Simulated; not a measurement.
# EuS (Pm-3m): from the first guess to the electronic structure, part 2 of 3

What volume does EuS (Pm-3m) take, and is it a metal or an insulator at this level? The pressure is brought towards zero step by step, and the electronic structure follows.

DFT PBE+U (U_eff = 6 eV on Eu 4f), scalar-relativistic, plane waves, PAW.

### Step 4. Next volume: 24.213 Å³/atom

input.yaml reads:

```yaml
crystal:
  lattice:
    - [3.6449367042, 0.0, 0.0]
    - [0.0, 3.6449367042, 0.0]
    - [0.0, 0.0, 3.6449367042]
  atoms:
    - { symbol: Eu, position: [0.0, 0.0, 0.0], spin: 7.62 }
    - { symbol: S, position: [0.5, 0.5, 0.5] }
basis:
  ecutwfc: 300
  ecutrho_ratio: 4
kpoints:
  mp_grid: { grid: [6, 6, 6] }
hamiltonian:
  xc: pbe
  hubbard:
    sites:
      - { species: Eu, l: f, u_eff: 6.0, starting_ns: start.occupation_matrices }
    ns_hold: { iters: 6 }
scf:
  occupations: { method: gaussian, width: 0.05 }
  lower_state_search: "off"
output:
  forces: true
  stress: true
  eigenvalues: true
  populations: true
  hubbard: { sites: [{ species: Eu, l: f }] }
magnetization:
  spin_polarized: true
```

start.occupation_matrices holds the open shells' occupation matrices from the neighbouring geometry.

On the command line:

```sh
$ dft run input.yaml --threads 1 --pin off --max-ram 2560MiB --backend cpu --events-out ev --progress --plain --runs-dir out
```

Log:

```text
Warning: basis.ecutwfc = 300 eV is below the records' recommended 420 eV, and the density's cutoff is lower with it unless basis.ecutrho_ratio is high enough to keep the records' density cutoff: compare with a run at a higher cutoff
Warning: basis.ecutrho_ratio = 4 (ecutrho = 1200 eV) is below the records' recommended 1680 eV
Warning: RAYON_NUM_THREADS=1 ignored (pool sized by the plan → 1); use --threads N
Eu: projections on atomic orbitals take those of the free atom [Kr 4d10] 4f7 5s2 5p6 5d0 6s2, of charge +0.00 (hamiltonian.pseudopotentials.projection_atoms); the dataset's partial waves leave at most 1.0e-3 of an orbital's norm unspanned inside its sphere
S: projections on atomic orbitals take those of the free atom [Ne] 3s2 3p4, of charge +0.00 (hamiltonian.pseudopotentials.projection_atoms); the dataset's partial waves leave at most 1.6e-7 of an orbital's norm unspanned inside its sphere
hamiltonian.hubbard.sites[].starting_ns: atoms 0 take their starting occupation matrices from start.occupation_matrices, whose run converged (SHA-256 )
[... 9 set-up lines as earlier in the session ...]
Crystal: 2 atoms, lattice volume = 48.425 Å³
Basis set: ecut = 300 eV, 587 PW (Γ), exchange–correlation on 48×48×48 points (8 copies of the dense FFT grid, shifted against one another)
Bands: 20, of which v1, the nominal top of the filled ones, is band 12 counted from 1 (11 counted from 0)
[... 2 set-up lines as earlier in the session ...]
Magnetic group: BNS 221.92 (UNI 1594), of the structure as read, at distance tolerance 3.6e-5 Å
k-points: 20 of 216
[... 6 set-up lines as earlier in the session ...]
Starting moments: Σ|m| = 7.62 μB on 1 of 2 sites
[... 2 set-up lines as earlier in the session ...]
SCF iter   1: F=—  HF=-9669.805932 eV  |F-HF|=—  |Δ(HF+E_count)|=         —  Δρ=2.79e-1 (↑2.79e-1 ↓2.09e-1)  dr2=2.48e0  dr2_m=2.63e1  M=7.000 μB ∫|m|=7.324 μB  β_m=1.00  ethr=3.10e-3  ⟨swp⟩=5.9  Hψ=3727  notcnv=0
preconditioner: auto → none  [insulator: Δε(μ)=0.814 eV  Ē_g=13.447 eV  σ=0.050 eV  W_gap=1.00  n_scr=6 (ndim 8)  ℏωp=24.5 eV  f_vac=0.000  D(μ)=0.00/eV (n_scr^D=0)  ε∞_Penn≈4.3]
SCF iter   2: F=—  HF=-9664.299169 eV  |F-HF|=—  |Δ(HF+E_count)|=    5.51e0  Δρ=4.21e-2 (↑4.21e-2 ↓2.11e-2)  dr2=2.95e-1  dr2_m=3.87e-1  M=7.000 μB ∫|m|=7.197 μB  β_m=1.00  ethr=3.10e-3  ⟨swp⟩=3.0  Hψ=2294  notcnv=0  defer=58
SCF iter   3: F=—  HF=-9666.626182 eV  |F-HF|=—  |Δ(HF+E_count)|=    2.33e0  Δρ=1.20e-2 (↑1.20e-2 ↓4.62e-3)  dr2=4.66e-2  dr2_m=1.27e-2  M=7.000 μB ∫|m|=7.165 μB  β_m=1.00  ethr=1.28e-3  ⟨swp⟩=3.6  Hψ=1861  notcnv=0  defer=58
SCF iter   4: F=—  HF=-9669.258577 eV  |F-HF|=—  |Δ(HF+E_count)|=    2.63e0  Δρ=4.59e-3 (↑4.59e-3 ↓4.38e-3)  dr2=8.32e-3  dr2_m=5.18e-3  M=7.000 μB ∫|m|=7.152 μB  β_m=1.00  ethr=2.03e-4  ⟨swp⟩=3.0  Hψ=1698  notcnv=0  defer=59
SCF iter   5: F=—  HF=-9670.701068 eV  |F-HF|=—  |Δ(HF+E_count)|=    1.44e0  Δρ=2.89e-3 (↑2.14e-3 ↓2.89e-3)  dr2=1.41e-4  dr2_m=2.77e-3  M=7.000 μB ∫|m|=7.146 μB  β_m=0.30  ethr=3.62e-5  ⟨swp⟩=2.4  Hψ=1643  notcnv=0  defer=62
Mixer restart at iter 5: flushing history
spin-set hold released at iteration 5 (site moments contracting): the magnetisation degrees of freedom join the quasi-Newton model from the next iteration; the mixer history was flushed
SCF iter   6: F=—  HF=-9671.262257 eV  |F-HF|=—  |Δ(HF+E_count)|=   5.61e-1  Δρ=3.79e-3 (↑1.69e-3 ↓3.79e-3)  dr2=1.36e-3  dr2_m=3.29e-3  M=7.000 μB ∫|m|=7.143 μB  β_m=0.65  ethr=6.13e-7  ⟨swp⟩=3.3  Hψ=1998  notcnv=0  defer=62
SCF iter   7: F=—  HF=-9671.890832 eV  |F-HF|=—  |Δ(HF+E_count)|=   6.29e-1  Δρ=6.04e-3 (↑6.04e-3 ↓9.14e-4)  dr2=1.41e-2  dr2_m=4.91e-3  M=7.000 μB ∫|m|=7.133 μB  β_m=0.65  ethr=6.13e-7  ⟨swp⟩=4.2  Hψ=2557  notcnv=0  defer=65
Mixer restart at iter 7: flushing history
SCF iter   8: F=—  HF=-9671.885191 eV  |F-HF|=—  |Δ(HF+E_count)|=         —  Δρ=1.12e-3 (↑7.18e-4 ↓1.12e-3)  dr2=3.06e-4  dr2_m=3.45e-4  M=7.000 μB ∫|m|=7.138 μB  β_m=0.65  ethr=6.13e-7  ⟨swp⟩=3.8  Hψ=2163  notcnv=0  defer=67
SCF iter   9: F=—  HF=-9671.885718 eV  |F-HF|=—  |Δ(HF+E_count)|=   5.27e-4  Δρ=1.06e-3 (↑1.06e-3 ↓4.00e-4)  dr2=3.85e-4  dr2_m=2.16e-4  M=7.000 μB ∫|m|=7.136 μB  β_m=0.60  ethr=6.13e-7  ⟨swp⟩=3.0  Hψ=1497  notcnv=0  defer=67
SCF iter  10: F=—  HF=-9671.885656 eV  |F-HF|=—  |Δ(HF+E_count)|=   6.19e-5  Δρ=3.44e-4 (↑1.50e-4 ↓3.44e-4)  dr2=4.92e-5  dr2_m=2.24e-5  M=7.000 μB ∫|m|=7.137 μB  β_m=0.61  ethr=6.13e-7  ⟨swp⟩=2.4  Hψ=1439  notcnv=0  defer=67
SCF iter  11: F=—  HF=-9671.885674 eV  |F-HF|=—  |Δ(HF+E_count)|=   1.76e-5  Δρ=1.20e-4 (↑8.59e-5 ↓1.20e-4)  dr2=5.72e-6  dr2_m=4.12e-6  M=7.000 μB ∫|m|=7.137 μB  β_m=0.62  ethr=2.14e-7  ⟨swp⟩=1.6  Hψ=1068  notcnv=0  defer=66
SCF iter  12: F=—  HF=-9671.885677 eV  |F-HF|=—  |Δ(HF+E_count)|=   3.19e-6  Δρ=2.54e-5 (↑1.79e-5 ↓2.54e-5)  dr2=3.37e-8  dr2_m=2.05e-7  M=7.000 μB ∫|m|=7.137 μB  β_m=0.60  ethr=4.35e-10  ⟨swp⟩=9.8  Hψ=4843  notcnv=0
SCF iter  13: F=-9671.885677 eV  HF=-9671.885677 eV  |F-HF|=2.95e-9  |Δ(HF+E_count)|=   1.79e-7  Δρ=3.40e-6 (↑3.00e-6 ↓3.40e-6)  dr2=2.29e-10  dr2_m=4.52e-9  M=7.000 μB ∫|m|=7.137 μB  ethr=1.47e-10  ⟨swp⟩=4.5  Hψ=2560  notcnv=0
SCF 1 converged in 13 iterations: F = -9671.885677 eV  dr2 = 2.29e-10
SCF converged after 13 iterations
Magnetization: 7.0000 μB (15.0000 up, 8.0000 down)
Absolute magnetization: 7.1373 μB (∫|ρ↑−ρ↓|, with the PAW one-centre terms)
Spin contamination: 0.0096 ħ² per cell (⟨S²⟩ above its minimum at these occupations)
Per-site moments (μB) at R_I (Å): [(6.922199374552872, 1.3021007096722046), (-0.06514316857273672, 1.3021007096722046)]
Free energy (F): -9671.885677 eV
Harris-Foulkes:  -9671.885677 eV  (|F-HF|=2.95e-9)
Internal energy: -9671.885677 eV  (E = F + TS)
E sigma→0 (E₀):  -9671.885677 eV
Fermi energy:    10.735462 eV
--- Per-component energies (eV) ---
  E_band       = 5.811250
  E_kinetic    = 456.521771
  E_local      = -2040.392851  (includes V_loc(G=0)·N_el)
  E_nonlocal   = 512.859663
  E_hartree    = 812.514146
  E_xc         = -274.296892
  E_vxc        = -290.333653  (∫ρ·V_xc dr)
  E_hubbard    = 0.102556  (on-site DFT+U / exact-exchange correction)
  E_vhub       = -20.779620  (the Hubbard potential's part of the band-sum identity)
  E_paw        = -6994.584205  (= ΣΔE_a)
  E_vpaw       = -237.092392  (= ΣTr[D̂ρ^β])
  E_aug_tail   = -0.000003  (compensation charges beyond the density's cutoff)
  E_ewald      = -2144.609861
  E_smearing   = -0.000000  (= −TS)
  E_closure    = 0.000000  (closes the sum)
  Σ components = -9671.885677   (vs F -9671.885677, Δ=0.00e0)
--- Specified on-site occupations, and those of the state reported ---
  electrons in the specified blocks: 6.9950 specified, 6.9949 found
  site 0 (l=f) ↑: largest change of an orbital's occupation 0.0001; electrons 6.9806 specified, 6.9803 found; spectral distance 0.0001
  site 0 (l=f) ↓: largest change of an orbital's occupation 0.0000; electrons 0.0145 specified, 0.0146 found; spectral distance 0.0001
--- Forces (eV/Å), atoms counted from 1 ---
  atom   1  Eu    -0.00000000     0.00000000     0.00000000
  atom   2  S      0.00000000    -0.00000000    -0.00000000
  max |Σ_I F_I| component: 9.63e-30 eV/Å
--- Stress (GPa, compression-positive) ---
       -0.207670      -0.000000       0.000000
        0.000000      -0.207670       0.000000
       -0.000000      -0.000000      -0.207670
  P = ⅓ Tr σ = -0.2077 GPa (-2.077 kbar)
--- Band table (eV; the first three rows and the last of 40) ---
  k-point 0 ↑: bands = ["-29.7901", "-8.4692", "-8.4692", "-8.4692", "-1.9047", "8.3415", "8.3415", "8.3415", "8.6599", "8.6599", "8.6599", "8.7802", "10.0158", "10.0158", "10.0158", "10.9941", "10.9941", "12.7323", "15.9522", "15.9522"]
  k-point 1 ↑: bands = ["-29.7826", "-8.6157", "-8.4560", "-8.4560", "-1.6996", "7.8133", "8.3948", "8.3948", "8.6221", "8.6775", "8.6775", "8.7666", "9.0239", "9.8173", "9.8173", "11.2211", "12.1435", "13.9181", "16.0616", "16.0616"]
  k-point 2 ↑: bands = ["-29.7684", "-8.8908", "-8.4298", "-8.4298", "-1.2700", "6.4887", "8.5470", "8.5509", "8.5509", "8.7000", "8.7157", "8.7157", "8.7414", "9.3676", "9.3676", "11.7418", "14.1916", "15.5802", "16.4216", "16.4291"]
  k-point 19 ↓: bands = ["-26.5312", "-6.4946", "-6.4946", "-6.4946", "-0.6118", "6.7242", "6.7242", "6.7242", "16.7791", "16.7791", "16.7791", "18.1854", "18.1854", "18.1854", "19.4011", "19.4011", "19.4011", "19.4475", "19.5494", "19.5494"]
Occupation matrices written to <dir>
--- Löwdin populations: 2 sites ---
  site symbol       q [e]    m [muB]
     0     Eu     16.6503     7.0755
     1      S      6.3123    -0.0819
  spilling = 0.001627 (of n_electrons = 23.000000)
--- Occupation matrices: 1 shell (run DFT+U table (all-electron-ortho-atomic); ε = 5.28e-5) ---
  Eu0 f_4F: site group Oh (m-3m)
  Eu0 f_4F up     Tr n = 6.9803  λ = 0.995 0.995 0.995 0.998 0.999 0.999 0.999  [3× z3 0.33 (T1u 1.00) T1u(1.00) | xyz 1.00 (A2u 1.00) A2u(1.00) | 3× z(x2-y2) 0.33 (T2u 1.00) T2u(1.00)]
  Eu0 f_4F dn     Tr n = 0.0146  λ = 0.001 0.001 0.001 0.002 0.002 0.002 0.005  [3× z(x2-y2) 0.33 (T2u 1.00) T2u(1.00) | 3× z3 0.33 (T1u 1.00) T1u(1.00) | xyz 1.00 (A2u 1.00) A2u(1.00)]
  specified occupation → Eu0 f_4F up: matrix, ‖Δ‖_F = 0.0001, Tr Δ = +0.0003, displaced = 0.0001, d_λ = 0.0001; orbital distance = 0.0000
  specified occupation → Eu0 f_4F dn: matrix, ‖Δ‖_F = 0.0001, Tr Δ = -0.0001, displaced = 0.0001, d_λ = 0.0001; orbital distance = 0.0000
  Tr n, λ and their labels are of the run-group-symmetrised matrices; stabiliser: 48 of 96 elements of G0×{1,Θ} (closed), max defect 4.3e-15 at τ = 1.1e-5
```

Wall time 2.3 s (1 thread of Intel Xeon 6975P-C (Granite Rapids), shared host); peak memory 0.35 GiB.

Result: volume 24.213 Å³/atom, pressure -0.21 GPa, mesh gap 0.52 eV, moments in the atoms' spheres Eu 6.92; S -0.07 μB.

### Step 5. Stepping to 24.114 Å³/atom

Changes to input.yaml since step 4:

```diff
@@ -2,7 +2,7 @@
   lattice:
-    - [3.6449367042, 0.0, 0.0]
-    - [0.0, 3.6449367042, 0.0]
-    - [0.0, 0.0, 3.6449367042]
+    - [3.6399868236, 0.0, 0.0]
+    - [0.0, 3.6399868236, 0.0]
+    - [0.0, 0.0, 3.6399868236]
   atoms:
-    - { symbol: Eu, position: [0.0, 0.0, 0.0], spin: 7.62 }
+    - { symbol: Eu, position: [0.0, 0.0, 0.0], spin: 7.61 }
     - { symbol: S, position: [0.5, 0.5, 0.5] }
```

start.occupation_matrices holds the open shells' occupation matrices from the neighbouring geometry.

On the command line:

```sh
$ dft run input.yaml --threads 1 --pin off --max-ram 2560MiB --backend cpu --events-out ev --progress --plain --runs-dir out
```

Log:

```text
Warning: basis.ecutwfc = 300 eV is below the records' recommended 420 eV, and the density's cutoff is lower with it unless basis.ecutrho_ratio is high enough to keep the records' density cutoff: compare with a run at a higher cutoff
Warning: basis.ecutrho_ratio = 4 (ecutrho = 1200 eV) is below the records' recommended 1680 eV
Warning: RAYON_NUM_THREADS=1 ignored (pool sized by the plan → 1); use --threads N
Eu: projections on atomic orbitals take those of the free atom [Kr 4d10] 4f7 5s2 5p6 5d0 6s2, of charge +0.00 (hamiltonian.pseudopotentials.projection_atoms); the dataset's partial waves leave at most 1.0e-3 of an orbital's norm unspanned inside its sphere
S: projections on atomic orbitals take those of the free atom [Ne] 3s2 3p4, of charge +0.00 (hamiltonian.pseudopotentials.projection_atoms); the dataset's partial waves leave at most 1.6e-7 of an orbital's norm unspanned inside its sphere
hamiltonian.hubbard.sites[].starting_ns: atoms 0 take their starting occupation matrices from start.occupation_matrices, whose run converged (SHA-256 )
[... 9 set-up lines as earlier in the session ...]
Crystal: 2 atoms, lattice volume = 48.228 Å³
Basis set: ecut = 300 eV, 587 PW (Γ), exchange–correlation on 48×48×48 points (8 copies of the dense FFT grid, shifted against one another)
Bands: 20, of which v1, the nominal top of the filled ones, is band 12 counted from 1 (11 counted from 0)
[... 2 set-up lines as earlier in the session ...]
Magnetic group: BNS 221.92 (UNI 1594), of the structure as read, at distance tolerance 3.6e-5 Å
k-points: 20 of 216
[... 6 set-up lines as earlier in the session ...]
Starting moments: Σ|m| = 7.61 μB on 1 of 2 sites
[... 2 set-up lines as earlier in the session ...]
SCF iter   1: F=—  HF=-9669.803890 eV  |F-HF|=—  |Δ(HF+E_count)|=         —  Δρ=2.80e-1 (↑2.80e-1 ↓2.10e-1)  dr2=2.47e0  dr2_m=2.64e1  M=7.000 μB ∫|m|=7.324 μB  β_m=1.00  ethr=3.10e-3  ⟨swp⟩=5.9  Hψ=3728  notcnv=0
preconditioner: auto → none  [insulator: Δε(μ)=0.797 eV  Ē_g=13.453 eV  σ=0.050 eV  W_gap=1.00  n_scr=6 (ndim 8)  ℏωp=24.5 eV  f_vac=0.000  D(μ)=0.00/eV (n_scr^D=0)  ε∞_Penn≈4.3]
SCF iter   2: F=—  HF=-9663.865568 eV  |F-HF|=—  |Δ(HF+E_count)|=    5.94e0  Δρ=4.21e-2 (↑4.21e-2 ↓2.20e-2)  dr2=2.84e-1  dr2_m=3.96e-1  M=7.000 μB ∫|m|=7.198 μB  β_m=1.00  ethr=3.10e-3  ⟨swp⟩=3.0  Hψ=2294  notcnv=0  defer=58
SCF iter   3: F=—  HF=-9666.608869 eV  |F-HF|=—  |Δ(HF+E_count)|=    2.74e0  Δρ=1.23e-2 (↑1.23e-2 ↓4.94e-3)  dr2=5.22e-2  dr2_m=1.32e-2  M=7.000 μB ∫|m|=7.165 μB  β_m=1.00  ethr=1.24e-3  ⟨swp⟩=3.1  Hψ=1842  notcnv=0  defer=58
SCF iter   4: F=—  HF=-9669.268141 eV  |F-HF|=—  |Δ(HF+E_count)|=    2.66e0  Δρ=4.92e-3 (↑4.92e-3 ↓4.55e-3)  dr2=9.44e-3  dr2_m=5.60e-3  M=7.000 μB ∫|m|=7.152 μB  β_m=1.00  ethr=2.27e-4  ⟨swp⟩=3.0  Hψ=1719  notcnv=0  defer=59
SCF iter   5: F=—  HF=-9670.702181 eV  |F-HF|=—  |Δ(HF+E_count)|=    1.43e0  Δρ=2.85e-3 (↑2.26e-3 ↓2.85e-3)  dr2=1.03e-4  dr2_m=2.85e-3  M=7.000 μB ∫|m|=7.146 μB  β_m=0.30  ethr=4.11e-5  ⟨swp⟩=2.4  Hψ=1629  notcnv=0  defer=62
Mixer restart at iter 5: flushing history
spin-set hold released at iteration 5 (site moments contracting): the magnetisation degrees of freedom join the quasi-Newton model from the next iteration; the mixer history was flushed
SCF iter   6: F=—  HF=-9671.262925 eV  |F-HF|=—  |Δ(HF+E_count)|=   5.61e-1  Δρ=3.78e-3 (↑1.69e-3 ↓3.78e-3)  dr2=1.37e-3  dr2_m=3.26e-3  M=7.000 μB ∫|m|=7.143 μB  β_m=0.65  ethr=4.46e-7  ⟨swp⟩=3.1  Hψ=1986  notcnv=0  defer=62
SCF iter   7: F=—  HF=-9671.891903 eV  |F-HF|=—  |Δ(HF+E_count)|=   6.29e-1  Δρ=6.37e-3 (↑6.37e-3 ↓8.98e-4)  dr2=1.60e-2  dr2_m=5.29e-3  M=7.000 μB ∫|m|=7.132 μB  β_m=0.65  ethr=4.46e-7  ⟨swp⟩=4.5  Hψ=2659  notcnv=0  defer=65
Mixer restart at iter 7: flushing history
SCF iter   8: F=—  HF=-9671.885421 eV  |F-HF|=—  |Δ(HF+E_count)|=         —  Δρ=1.11e-3 (↑7.70e-4 ↓1.11e-3)  dr2=2.76e-4  dr2_m=3.64e-4  M=7.000 μB ∫|m|=7.137 μB  β_m=0.65  ethr=4.46e-7  ⟨swp⟩=3.7  Hψ=2188  notcnv=0  defer=67
SCF iter   9: F=—  HF=-9671.885941 eV  |F-HF|=—  |Δ(HF+E_count)|=   5.20e-4  Δρ=1.01e-3 (↑1.01e-3 ↓4.06e-4)  dr2=3.41e-4  dr2_m=2.04e-4  M=7.000 μB ∫|m|=7.136 μB  β_m=0.61  ethr=4.46e-7  ⟨swp⟩=3.0  Hψ=1562  notcnv=0  defer=66
SCF iter  10: F=—  HF=-9671.885906 eV  |F-HF|=—  |Δ(HF+E_count)|=   3.54e-5  Δρ=3.35e-4 (↑1.39e-4 ↓3.35e-4)  dr2=6.26e-5  dr2_m=1.78e-5  M=7.000 μB ∫|m|=7.137 μB  β_m=0.60  ethr=4.46e-7  ⟨swp⟩=2.5  Hψ=1437  notcnv=0  defer=66
SCF iter  11: F=—  HF=-9671.885913 eV  |F-HF|=—  |Δ(HF+E_count)|=   7.66e-6  Δρ=1.36e-4 (↑8.99e-5 ↓1.36e-4)  dr2=1.10e-5  dr2_m=4.51e-6  M=7.000 μB ∫|m|=7.137 μB  β_m=0.58  ethr=2.72e-7  ⟨swp⟩=1.6  Hψ=1077  notcnv=0  defer=65
SCF iter  12: F=—  HF=-9671.885916 eV  |F-HF|=—  |Δ(HF+E_count)|=   2.45e-6  Δρ=3.22e-5 (↑2.16e-5 ↓3.22e-5)  dr2=1.32e-7  dr2_m=3.10e-7  M=7.000 μB ∫|m|=7.137 μB  β_m=0.62  ethr=4.76e-8  ⟨swp⟩=2.4  Hψ=1170  notcnv=0  defer=65
SCF iter  13: F=-9671.885916 eV  HF=-9671.885916 eV  |F-HF|=4.03e-9  |Δ(HF+E_count)|=   2.72e-7  Δρ=4.67e-6 (↑3.83e-6 ↓4.67e-6)  dr2=1.37e-9  dr2_m=7.82e-9  M=7.000 μB ∫|m|=7.137 μB  ethr=4.35e-10  ⟨swp⟩=10.4  Hψ=4174  notcnv=0
SCF 1 converged in 13 iterations: F = -9671.885916 eV  dr2 = 1.37e-9
SCF converged after 13 iterations
Magnetization: 7.0000 μB (15.0000 up, 8.0000 down)
Absolute magnetization: 7.1371 μB (∫|ρ↑−ρ↓|, with the PAW one-centre terms)
Spin contamination: 0.0096 ħ² per cell (⟨S²⟩ above its minimum at these occupations)
Per-site moments (μB) at R_I (Å): [(6.921317583775405, 1.3003324367047684), (-0.06502753416159886, 1.3003324367047684)]
Free energy (F): -9671.885916 eV
Harris-Foulkes:  -9671.885916 eV  (|F-HF|=4.03e-9)
Internal energy: -9671.885916 eV  (E = F + TS)
E sigma→0 (E₀):  -9671.885916 eV
Fermi energy:    10.789403 eV
--- Per-component energies (eV) ---
  E_band       = 7.124776
  E_kinetic    = 456.676819
  E_local      = -2035.948491  (includes V_loc(G=0)·N_el)
  E_nonlocal   = 512.807932
  E_hartree    = 810.921941
  E_xc         = -274.361772
  E_vxc        = -290.420983  (∫ρ·V_xc dr)
  E_hubbard    = 0.103789  (on-site DFT+U / exact-exchange correction)
  E_vhub       = -20.776737  (the Hubbard potential's part of the band-sum identity)
  E_paw        = -6994.559896  (= ΣΔE_a)
  E_vpaw       = -237.056722  (= ΣTr[D̂ρ^β])
  E_aug_tail   = -0.000003  (compensation charges beyond the density's cutoff)
  E_ewald      = -2147.526235
  E_smearing   = -0.000000  (= −TS)
  E_closure    = 0.000000  (closes the sum)
  Σ components = -9671.885916   (vs F -9671.885916, Δ=0.00e0)
--- Specified on-site occupations, and those of the state reported ---
  electrons in the specified blocks: 6.9949 specified, 6.9948 found
  site 0 (l=f) ↑: largest change of an orbital's occupation 0.0001; electrons 6.9803 specified, 6.9800 found; spectral distance 0.0001
  site 0 (l=f) ↓: largest change of an orbital's occupation 0.0000; electrons 0.0146 specified, 0.0147 found; spectral distance 0.0001
--- Forces (eV/Å), atoms counted from 1 ---
  atom   1  Eu    -0.00000000     0.00000000     0.00000000
  atom   2  S      0.00000000    -0.00000000    -0.00000000
  max |Σ_I F_I| component: 5.92e-31 eV/Å
--- Stress (GPa, compression-positive) ---
        0.026428      -0.000000       0.000000
        0.000000       0.026428       0.000000
        0.000000       0.000000       0.026428
  P = ⅓ Tr σ = 0.0264 GPa (0.264 kbar)
--- Band table (eV; the first three rows and the last of 40) ---
  k-point 0 ↑: bands = ["-29.7276", "-8.4051", "-8.4051", "-8.4051", "-1.8646", "8.3984", "8.3984", "8.3984", "8.7217", "8.7217", "8.7217", "8.8427", "10.0775", "10.0775", "10.0775", "11.0395", "11.0395", "12.8169", "16.0207", "16.0207"]
  k-point 1 ↑: bands = ["-29.7200", "-8.5540", "-8.3918", "-8.3918", "-1.6570", "7.8639", "8.4518", "8.4518", "8.6830", "8.7392", "8.7392", "8.8290", "9.0842", "9.8773", "9.8773", "11.2680", "12.1993", "14.0030", "16.1315", "16.1315"]
  k-point 2 ↑: bands = ["-29.7045", "-8.8331", "-8.3651", "-8.3651", "-1.2211", "6.5314", "8.6083", "8.6146", "8.6146", "8.7623", "8.7795", "8.7795", "8.8093", "9.4260", "9.4260", "11.7919", "14.2585", "15.6671", "16.4939", "16.5033"]
  k-point 19 ↓: bands = ["-26.4675", "-6.4356", "-6.4356", "-6.4356", "-0.5603", "6.7620", "6.7620", "6.7620", "16.8539", "16.8539", "16.8539", "18.2706", "18.2706", "18.2706", "19.4630", "19.4630", "19.4630", "19.5101", "19.6117", "19.6117"]
Occupation matrices written to <dir>
--- Löwdin populations: 2 sites ---
  site symbol       q [e]    m [muB]
     0     Eu     16.6541     7.0755
     1      S      6.3085    -0.0818
  spilling = 0.001622 (of n_electrons = 23.000000)
--- Occupation matrices: 1 shell (run DFT+U table (all-electron-ortho-atomic); ε = 5.42e-5) ---
  Eu0 f_4F: site group Oh (m-3m)
  Eu0 f_4F up     Tr n = 6.9800  λ = 0.995 0.995 0.995 0.998 0.999 0.999 0.999  [3× z3 0.33 (T1u 1.00) T1u(1.00) | xyz 1.00 (A2u 1.00) A2u(1.00) | 3× z(x2-y2) 0.33 (T2u 1.00) T2u(1.00)]
  Eu0 f_4F dn     Tr n = 0.0147  λ = 0.001 0.001 0.001 0.002 0.002 0.002 0.005  [3× z(x2-y2) 0.33 (T2u 1.00) T2u(1.00) | 3× z3 0.33 (T1u 1.00) T1u(1.00) | xyz 1.00 (A2u 1.00) A2u(1.00)]
  specified occupation → Eu0 f_4F up: matrix, ‖Δ‖_F = 0.0001, Tr Δ = +0.0003, displaced = 0.0001, d_λ = 0.0001; orbital distance = 0.0000
  specified occupation → Eu0 f_4F dn: matrix, ‖Δ‖_F = 0.0001, Tr Δ = -0.0001, displaced = 0.0001, d_λ = 0.0001; orbital distance = 0.0000
  Tr n, λ and their labels are of the run-group-symmetrised matrices; stabiliser: 48 of 96 elements of G0×{1,Θ} (closed), max defect 4.0e-15 at τ = 1.1e-5
```

Wall time 2.2 s (1 thread of Intel Xeon 6975P-C (Granite Rapids), shared host); peak memory 0.35 GiB.

Read off: volume 24.114 Å³/atom, pressure 0.03 GPa, gap on the mesh 0.50 eV, moments in the atoms' spheres Eu 6.92; S -0.07 μB.

### Step 6. The way to zero pressure

```csv
step,level,mesh,relaxed,volume (Å³/atom),pressure (GPa)
2,PBE+U,4×4×4,nothing,24.310,-0.19
3,PBE+U,6×6×6,nothing,24.310,-0.41
4,PBE+U,6×6×6,nothing,24.213,-0.21
5,PBE+U,6×6×6,nothing,24.114,0.03
```

How the cell compares, before and after:

| cell as typed | before | after | change |
| --- | --- | --- | --- |
| a (Å) | 3.650 | 3.640 | -0.3 % |
| b (Å) | 3.650 | 3.640 | -0.3 % |
| c (Å) | 3.650 | 3.640 | -0.3 % |
| volume (Å³/atom) | 24.310 | 24.114 | -0.8 % |
| shortest distance (Å) | 3.161 | 3.152 | -0.3 % |
| space group | Pm-3m | Pm-3m | same |

(Continued in part 3 of 3.)
